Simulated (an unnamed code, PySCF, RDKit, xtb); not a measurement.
# Isomers of CH3Cl2NOW, a sample narrowed down, part 2 of 2

Which of a sample of isomers of CH3Cl2NOW is the most stable in the gas at 298.15 K, and what are its properties? The sample is small against all isomers, and the most stable one of this formula need not be in it. One structure proposed beforehand is put among the starts (marked given), to see whether the search confirms or beats it.

xtb, the unnamed code and PySCF; isolated molecules. The steps go on from the part before.

## 11. c220 at CCSD(T)/def2-SVP

Input file input.yaml:

```yaml
crystal:
  periodic: [false, false, false]
  atoms:
    - {symbol: C, position_ang: [0.866074, -1.560596, 0.458241]}
    - {symbol: Cl, position_ang: [-0.859814, 2.952047, -1.492366]}
    - {symbol: Cl, position_ang: [0.075884, 2.444619, 1.623325]}
    - {symbol: "N", position_ang: [0.242431, -0.477659, 0.515565]}
    - {symbol: O, position_ang: [-2.202816, 0.447384, -0.219914]}
    - {symbol: W, position_ang: [-0.652591, 1.087770, -0.122855]}
    - {symbol: H, position_ang: [1.150882, -2.022070, -0.506100]}
    - {symbol: H, position_ang: [1.151077, -2.096566, 1.381388]}
    - {symbol: H, position_ang: [0.133312, 0.614075, -1.546874]}
basis:
  gaussian:
    orbitals: def2-SVP
correlation:
  method: ccsd_t
  frozen_orbitals: {W: 0, C: 1, H: 0, O: 1, Cl: 5, "N": 1}
```

Launch:

```sh
$ dft run input.yaml --threads 2 --pin off --max-ram 5220MiB --events-out events.jsonl --progress --plain --runs-dir runs
```

Log (excerpt; [...] marks lines left out):

```text
Warning: RAYON_NUM_THREADS=2 ignored (pool sized by the plan → 2); use --threads N
Functional definition: HF
  name "HF"
[...]
1204 factors; integrals over basis functions are off by at most 1.2e-3 eV
[...]
mean field -31400.84563690 eV, -1153.9597928986 hartree, gradient 2.1e-6 eV, S^2 0.000000; 0 other end points of the search recorded, 0 dependent functions left out; unrestricted orbitals would lower it
13 core orbitals not correlated: weight in the atoms' cores, before any rotation towards them, 1.000 or more for the frozen orbitals, at most 0.000 for the correlated occupied ones
reference -31400.84563690 eV, -1153.9597928986 hartree; 23, 23 occupied and 89, 89 virtual orbitals, 1204 factors
second order -31.30811858 eV of doubles, -0.00000000 eV of singles
cycle   1  -28.90891857 eV  change     2.4e0 eV  update   2.9e-1
[...]
cycle  14  -30.83905722 eV  change    4.1e-5 eV  update   1.5e-5
perturbative correction -1.48228786 eV, -0.0544730740 hartree
Total energy: -31433.16698198 eV, -1155.1475804218 hartree
```

Run time: 47 s. Hardware: 2 threads of Arm Neoverse V2, shared host; peak memory 0.83 GiB.

For c645d, c220 the log finds that unrestricted Hartree-Fock orbitals lie lower, a sign to watch the closed-shell reference there.

## 12. The ranking

Energies in kcal/mol from c645d; G adds the thermal terms to the CCSD(T)/def2-SVP + MP2/def2-TZVPP - MP2/def2-SVP energy. The columns left of the relaxed level are at the tight-binding geometries.

| label | SMILES | spin | GFN2-xTB | r2SCAN-D4/def2-SVP | PBE0-D4/def2-SVP | HF/def2-SVP | MP2/def2-SVP | CCSD(T)/def2-SVP + MP2/def2-TZVPP - MP2/def2-SVP | G | share at equilibrium | T1 |
| --- | --- | --- | --- | --- | --- | --- | --- | --- | --- | --- | --- |
| c645d | C[N]=[W](=[O])([Cl])[Cl] | singlet | 0.0 | 0.0 | 0.0 | 0.0 | 0.0 | 0.0 | 0.0 | 100.0 % | 0.020 |
| c220 | [CH2][N][WH]([O])([Cl])[Cl] ‡ | singlet | -26.7 | 54.3 | 37.8 | 37.4 | 47.9 | 36.4 | 33.1 | < 0.1 % | 0.023 |

‡ marks the bonded skeleton alone, with all bonds drawn single: no Lewis structure was assigned that passes a check against the bond lengths.

Lowest found: c645d, `C[N]=[W](=[O])([Cl])[Cl]`, a singlet. Bond lengths: C1–N4 1.416 Å, Cl2–W6 2.289 Å, Cl3–W6 2.289 Å, N4–W6 1.734 Å, O5–W6 1.697 Å, C1–H7 1.104 Å, C1–H8 1.103 Å, C1–H9 1.103 Å. Some angles: C1–N4–W6 155.1°, Cl2–W6–Cl3 117.5°, Cl2–W6–N4 106.7°, Cl2–W6–O5 109.6°, Cl3–W6–N4 106.8°, Cl3–W6–O5 109.5°, N4–W6–O5 106.1°, N4–C1–H7 111.7°, N4–C1–H8 109.9°, N4–C1–H9 109.9°.

```xyz
9

C     0.0698   -0.5928    2.4156
Cl    0.6972    0.8101   -1.7686
Cl   -1.9955    2.7473    0.3075
N    -0.2118    0.2201    1.2910
O     1.2061    2.5447    0.9612
W    -0.0156    1.5996    0.2584
H     0.8661   -0.1582    3.0452
H     0.3883   -1.5954    2.0844
H    -0.8389   -0.7149    3.0285
```

## 13. Density, orbitals and dipole (PBE0/def2-SVPD)

Input file input.yaml:

```yaml
basis:
  gaussian:
    orbitals: def2-SVPD
crystal:
  periodic: [false, false, false]
  atoms:
    - {symbol: C, position_ang: [0.069767, -0.592836, 2.415565]}
    - {symbol: Cl, position_ang: [0.697153, 0.810103, -1.768611]}
    - {symbol: Cl, position_ang: [-1.995516, 2.747287, 0.307458]}
    - {symbol: N, position_ang: [-0.211760, 0.220119, 1.291002]}
    - {symbol: O, position_ang: [1.206052, 2.544708, 0.961243]}
    - {symbol: W, position_ang: [-0.015577, 1.599583, 0.258381]}
    - {symbol: H, position_ang: [0.866075, -0.158231, 3.045160]}
    - {symbol: H, position_ang: [0.388301, -1.595436, 2.084445]}
    - {symbol: H, position_ang: [-0.838885, -0.714919, 3.028536]}
hamiltonian:
  xc: pbe0
output: {forces: true, orbitals: {seedname: orbitals}}
```

Launch:

```sh
$ dft run input.yaml --threads 2 --pin off --max-ram 5220MiB --events-out events.jsonl --progress --plain --runs-dir runs
```

Log (excerpt; [...] marks lines left out):

```text
Warning: RAYON_NUM_THREADS=2 ignored (pool sized by the plan → 2); use --threads N
[... 2 set-up lines as earlier in the session ...]
[...]
1666 factors; integrals over basis functions are off by at most 9.2e-4 eV
[...]
mean field -31474.65290018 eV, -1156.6721597955 hartree, gradient 6.3e-5 eV, S^2 0.000000; 0 other end points of the search recorded, 0 dependent functions left out
[...]
reference -31474.65294146 eV, -1156.6721613125 hartree; 36, 36 occupied and 140, 140 virtual orbitals, 1666 factors
Total energy: -31474.65294146 eV, -1156.6721613125 hartree
Atom 0 at     0.069767    -0.592836     2.415565 Å, force     0.031869    -0.041885     0.076800 eV/Å
Atom 1 at     0.697153     0.810103    -1.768611 Å, force     0.031529    -0.026517    -0.088159 eV/Å
Atom 2 at    -1.995516     2.747287     0.307458 Å, force    -0.081294     0.054188    -0.001601 eV/Å
Atom 3 at    -0.211760     0.220119     1.291002 Å, force    -0.023400    -0.111779     0.077219 eV/Å
Atom 4 at     1.206052     2.544708     0.961243 Å, force     0.133893     0.106487     0.074185 eV/Å
Atom 5 at    -0.015577     1.599583     0.258381 Å, force    -0.065486    -0.036953    -0.051943 eV/Å
Atom 6 at     0.866075    -0.158231     3.045160 Å, force    -0.038503    -0.002807    -0.046997 eV/Å
Atom 7 at     0.388301    -1.595436     2.084445 Å, force    -0.018176     0.046524    -0.001011 eV/Å
Atom 8 at    -0.838885    -0.714919     3.028536 Å, force     0.029568     0.012743    -0.038493 eV/Å
Dipole moment:    -0.102063    -0.476935     0.312828 e Å
```

Run time: 9 s. Hardware: 2 threads of Arm Neoverse V2, shared host; peak memory 0.56 GiB.

## 14. Electronic excitations (TD-CAM-B3LYP/def2-SVPD)

An in-house driver calls PySCF's response routines at TD-CAM-B3LYP/def2-SVPD; it has no typed input.

Log:

```text
coarse grid: 44464 points
cycle   1  E = -1156.8127888382  dE = -1.236e+01  |g| = 1.121e+00  |ddm| = 8.019e+00
cycle   2  E = -1154.9576313852  dE =  1.855e+00  |g| = 3.255e+00  |ddm| = 3.396e+00
cycle   3  E = -1157.0533755834  dE = -2.096e+00  |g| = 2.646e-01  |ddm| = 2.522e+00
cycle   4  E = -1157.0667215947  dE = -1.335e-02  |g| = 1.286e-01  |ddm| = 4.270e-01
cycle   5  E = -1157.0684400127  dE = -1.718e-03  |g| = 8.892e-02  |ddm| = 1.591e-01
cycle   6  E = -1157.0701175703  dE = -1.678e-03  |g| = 1.636e-02  |ddm| = 7.948e-02
cycle   7  E = -1157.0701810505  dE = -6.348e-05  |g| = 4.125e-03  |ddm| = 1.956e-02
cycle   8  E = -1157.0701873427  dE = -6.292e-06  |g| = 1.311e-03  |ddm| = 7.162e-03
final grid: 88608 points
cycle   9  E = -1157.0701525783  dE = -4.000e-07  |g| = 1.419e-03  |ddm| = 4.670e-03
cycle  10  E = -1157.0701518733  dE =  7.050e-07  |g| = 2.389e-03  |ddm| = 4.109e-03
cycle  11  E = -1157.0701531024  dE = -1.229e-06  |g| = 6.450e-04  |ddm| = 2.581e-03
cycle  12  E = -1157.0701531935  dE = -9.112e-08  |g| = 1.004e-04  |ddm| = 5.463e-04
cycle  13  E = -1157.0701532044  dE = -1.088e-08  |g| = 8.086e-05  |ddm| = 3.299e-04
cycle  14  E = -1157.0701532077  dE = -3.361e-09  |g| = 5.449e-05  |ddm| = 2.074e-04
cycle  15  E = -1157.0701532085  dE = -7.494e-10  |g| = 8.055e-06  |ddm| = 6.233e-05
converged SCF energy = -1157.0701532085

Static polarisability (au): isotropic 92.551, principal 77.112 92.876 107.663

Singlet excitations
state   eV       nm        f      main configurations
  1   4.2438    292.2   0.01112   H->L 0.90
  2   4.3803    283.0   0.00225   H-1->L 0.74, H->L+1 0.21
  3   4.5914    270.0   0.00525   H->L+1 0.64, H-1->L 0.23, H->L+2 0.10
  4   5.1018    243.0   0.00027   H->L+2 0.84, H->L+1 0.12
  5   5.4415    227.8   0.01331   H-1->L+1 0.73, H-1->L+2 0.16
  6   5.5892    221.8   0.01409   H-2->L 0.83, H-4->L 0.14
  7   5.6998    217.5   0.00570   H->L+3 0.37, H-1->L+2 0.32, H-3->L 0.19
  8   5.9256    209.2   0.00334   H-3->L 0.67, H->L+3 0.16, H-2->L+1 0.09

Triplet excitations (Tamm-Dancoff, eV): 3.6757 4.0293 4.2349
```

The roots found:

| excited state | energy (eV) | strength |
| --- | --- | --- |
| 1 | 4.244 | 0.0111 |
| 2 | 4.380 | 0.0022 |
| 3 | 4.591 | 0.0053 |
| 4 | 5.102 | 0.0003 |
| 5 | 5.441 | 0.0133 |
| 6 | 5.589 | 0.0141 |
| 7 | 5.700 | 0.0057 |
| 8 | 5.926 | 0.0033 |

## 15. The cation at the same geometry (PBE0/def2-SVPD)

Input file input.yaml:

```yaml
crystal:
  periodic: [false, false, false]
  atoms:
    - symbol: C
      position_ang: [0.069767, -0.592836, 2.415565]
    - symbol: Cl
      position_ang: [0.697153, 0.810103, -1.768611]
    - symbol: Cl
      position_ang: [-1.995516, 2.747287, 0.307458]
    - symbol: "N"
      position_ang: [-0.211760, 0.220119, 1.291002]
    - symbol: O
      position_ang: [1.206052, 2.544708, 0.961243]
    - symbol: W
      position_ang: [-0.015577, 1.599583, 0.258381]
    - symbol: H
      position_ang: [0.866075, -0.158231, 3.045160]
    - symbol: H
      position_ang: [0.388301, -1.595436, 2.084445]
    - symbol: H
      position_ang: [-0.838885, -0.714919, 3.028536]
basis:
  gaussian:
    orbitals: def2-SVPD
total_charge: 1
magnetization:
  spin_polarized: true
  initial_magnetization: 1
hamiltonian:
  xc: {name: PBE0}
```

Launch:

```sh
$ dft run input.yaml --threads 2 --pin off --max-ram 5220MiB --events-out events.jsonl --progress --plain --runs-dir runs
```

Log:

```text
Warning: RAYON_NUM_THREADS=2 ignored (pool sized by the plan → 2); use --threads N
[... 2 set-up lines as earlier in the session ...]
  parameter a = 0.25
  parameter kappa = 0.804
  parameter beta = 0.06672455060314922
  exchange = (1 - a)*pbe_x(kappa = kappa, mu = beta*pi^2/3) + a*exact_x
  correlation = pbe_c(beta = beta)
1649 factors; their error is unknown
mean field evaluation 1: about -31439.7142 eV, gradient 7.5e1 eV
mean field evaluation 2: about -31168.9031 eV, gradient 2.2e2 eV
mean field evaluation 4: about -31446.8426 eV, gradient 6.0e1 eV
mean field evaluation 8: about -31464.4629 eV, gradient 1.4e0 eV
mean field evaluation 16: about -31464.6738 eV, gradient 1.8e-2 eV
mean field evaluation 32: about -31464.6738 eV, gradient 7.0e-5 eV
mean field -31464.67379266 eV, -1156.3054343584 hartree, gradient 1.5e-5 eV, S^2 0.769868; 2 other end points of the search recorded, 0 dependent functions left out
reference -31464.67383949 eV, -1156.3054360793 hartree; 36, 35 occupied and 140, 141 virtual orbitals, 1649 factors
Total energy: -31464.67383949 eV, -1156.3054360793 hartree
```

It took 25 s on 2 threads of Arm Neoverse V2, shared host; peak memory 0.76 GiB.

Difference from the parent: 9.98 eV.

## 16. The anion at the same geometry (PBE0/def2-SVPD)

Changes to input.yaml since step 15:

```diff
@@ -9,3 +9,3 @@
       position_ang: [-1.995516, 2.747287, 0.307458]
-    - symbol: "N"
+    - symbol: N
       position_ang: [-0.211760, 0.220119, 1.291002]
@@ -24,3 +24,3 @@
     orbitals: def2-SVPD
-total_charge: 1
+total_charge: -1
 magnetization:
@@ -29,2 +29,4 @@
 hamiltonian:
-  xc: {name: PBE0}
+  xc: pbe0
+scf:
+  lower_state_search: off
```

Launch:

```sh
$ dft run input.yaml --threads 2 --pin off --max-ram 5220MiB --events-out events.jsonl --progress --plain --runs-dir runs
```

Log (excerpt; [...] marks lines left out):

```text
Warning: RAYON_NUM_THREADS=2 ignored (pool sized by the plan → 2); use --threads N
[... 2 set-up lines as earlier in the session ...]
[...]
1649 factors; their error is unknown
[...]
mean field -31475.63978001 eV, -1156.7084269606 hartree, gradient 6.3e-6 eV, S^2 0.754309; 0 other end points of the search recorded, 0 dependent functions left out
reference -31475.63981776 eV, -1156.7084283476 hartree; 37, 36 occupied and 139, 140 virtual orbitals, 1649 factors
Total energy: -31475.63981776 eV, -1156.7084283476 hartree
Checks for a lower state left out: stability, starts, cluster_reference, orbital_swaps, neighbouring_geometries, increment
```

It took 11 s on 2 threads of Arm Neoverse V2, shared host; peak memory 0.64 GiB.

Parent less the species with the added electron: 0.99 eV.

## 17. The triplet at the same geometry (PBE0/def2-SVPD)

Input file input.yaml:

```yaml
crystal:
  periodic: [false, false, false]
  atoms:
    - {symbol: C, position_ang: [0.069767, -0.592836, 2.415565]}
    - {symbol: Cl, position_ang: [0.697153, 0.810103, -1.768611]}
    - {symbol: Cl, position_ang: [-1.995516, 2.747287, 0.307458]}
    - {symbol: "N", position_ang: [-0.211760, 0.220119, 1.291002]}
    - {symbol: O, position_ang: [1.206052, 2.544708, 0.961243]}
    - {symbol: W, position_ang: [-0.015577, 1.599583, 0.258381]}
    - {symbol: H, position_ang: [0.866075, -0.158231, 3.045160]}
    - {symbol: H, position_ang: [0.388301, -1.595436, 2.084445]}
    - {symbol: H, position_ang: [-0.838885, -0.714919, 3.028536]}
basis:
  gaussian:
    orbitals: def2-SVPD
magnetization:
  spin_polarized: true
  initial_magnetization: 2
hamiltonian:
  xc: pbe0
```

Launch:

```sh
$ dft run input.yaml --threads 2 --pin off --max-ram 5220MiB --events-out events.jsonl --progress --plain --runs-dir runs
```

Log (excerpt; [...] marks lines left out):

```text
Warning: RAYON_NUM_THREADS=2 ignored (pool sized by the plan → 2); use --threads N
[... 7 set-up lines as earlier in the session ...]
1649 factors; their error is unknown
mean field evaluation 1: about -31456.1121 eV, gradient 5.8e1 eV
mean field evaluation 2: about -31275.7964 eV, gradient 1.9e2 eV
mean field evaluation 4: about -31465.5100 eV, gradient 3.4e1 eV
mean field evaluation 8: about -31470.5590 eV, gradient 7.3e-1 eV
mean field evaluation 16: about -31470.7648 eV, gradient 2.2e-2 eV
mean field evaluation 32: about -31471.2321 eV, gradient 1.6e-5 eV
mean field -31471.23210937 eV, -1156.5464480522 hartree, gradient 9.7e-6 eV, S^2 2.010296; 6 other end points of the search recorded, 0 dependent functions left out
reference -31471.23215005 eV, -1156.5464495470 hartree; 37, 35 occupied and 139, 141 virtual orbitals, 1649 factors
Total energy: -31471.23215005 eV, -1156.5464495470 hartree
```

Run time: 38 s. Hardware: 2 threads of Arm Neoverse V2, shared host; peak memory 0.79 GiB.

It lies 3.42 eV above the singlet.

## 18. What came out

What follows sums up all 2 parts.

| quantity | value |
| --- | --- |
| lowest structure found | C[N]=[W](=[O])([Cl])[Cl], singlet |
| next finalist | [CH2][N][WH]([O])([Cl])[Cl] ‡, singlet, 33.1 kcal/mol higher in G |
| share at equilibrium, among the finalists | 100.0 % |
| funnel | 10 starts, 6 minima at GFN2-xTB, 6 screening runs, 3 relaxed, 2 ranked |
| dipole moment (PBE0/def2-SVPD) | 2.78 D |
| HOMO energy (PBE0/def2-SVPD) | -8.28 eV |
| LUMO energy (PBE0/def2-SVPD) | -2.66 eV |
| HOMO–LUMO gap (PBE0/def2-SVPD) | 5.61 eV |
| lowest excitation (TD-CAM-B3LYP/def2-SVPD) | 4.24 eV (f = 0.011) |
| strongest of the states computed, same level | 5.59 eV (f = 0.014) |
| lowest triplet excitation, same level, Tamm-Dancoff | 3.68 eV |
| vertical ionisation energy | 9.98 eV |
| vertical electron affinity | 0.99 eV |
| vertical triplet less singlet | +3.42 eV |

What this shows: The lowest structure found is `C[N]=[W](=[O])([Cl])[Cl]`. The margin of 33.1 kcal/mol over the next finalist is beyond the usual error of the last level; it says nothing of structures that weren't ranked. r2SCAN-D4/def2-SVP, PBE0-D4/def2-SVP, HF/def2-SVP and MP2/def2-SVP already put its bonding pattern lowest among the structures in one piece; GFN2-xTB favours the triplet [O][C][N][WH3]([Cl])[Cl] ‡ (c814, not a finalist). A large T1 diagnostic among the finalists warns that one reference determinant may not suffice. It concerns: the finalist [CH2][N][WH]([O])([Cl])[Cl] ‡ (singlet). Spin-orbit coupling, which matters for elements this heavy, is left out. The structure proposed beforehand is the winner. The search is not exhaustive (a finite list of starts, one conformer a finalist), so a lower isomer can't be ruled out. Only 1 drawn pattern was tried, so whole families of isomers are missing, and the result ranks this sample alone. The lowest isomer need not be the one that is made and kept in a bottle, which depends on barriers.

‡ marks the bonded skeleton alone, with all bonds drawn single: no Lewis structure was assigned that passes a check against the bond lengths.
